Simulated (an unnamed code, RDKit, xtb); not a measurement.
# Isomers of C4H10ClNSi, a sample narrowed down

Which of a sample of isomers of C4H10ClNSi is the most stable in the gas at 298.15 K, and what are its properties? The sample is small against all isomers, and the most stable one of this formula need not be in it.

Plan: many cheap relaxations first (GFN2-xTB), then density-functional screening, relaxation at PBE0-D3(BJ)/def2-SVP, vibrations (at GFN2-xTB) and a final energy. The numbers are computed, not measured.

### Step 1. Possible bonding patterns

Isomers were taken from a list of plausible structures; this is a sample, not all of them. That gives 4 candidates.

```
label              SMILES     spin
 c065  CN([SiH3])C/C=C\Cl  singlet
 c197  CC(C)/C=N/[SiH2]Cl  singlet
 c822    C=C(Cl)C[SiH2]NC  singlet
 c895     Cl[SiH2]N1CCCC1  singlet
```

Candidates are built by distance geometry, with a force field where one applies, in up to four conformers (letters a to d).

Q: Predict the outcome of this search (final energies at CCSD(T)/def2-SVP + MP2/def2-TZVPP - MP2/def2-SVP).

| quantity | value |
| --- | --- |
| lowest structure found | Cl[SiH2]N1CCCC1, singlet |
| next finalist | CC(C)/C=N/[SiH2]Cl, singlet, 2.0 kcal/mol higher in G |
| share at equilibrium, among the finalists | 96.9 % |

`Cl[SiH2]N1CCCC1` comes out lowest. The margin, 2.0 kcal/mol, is modest. r2SCAN-D4/def2-SVP, PBE0-D3(BJ)/def2-SVP, HF/def2-SVP and MP2/def2-SVP already put its bonding pattern lowest among the structures in one piece. One minimum inside the window was never screened. Lowest found is not proven lowest: the search is finite, and each finalist counts with one conformer. Only 4 drawn patterns were tried, so whole families of isomers are missing, and the result ranks this sample alone.
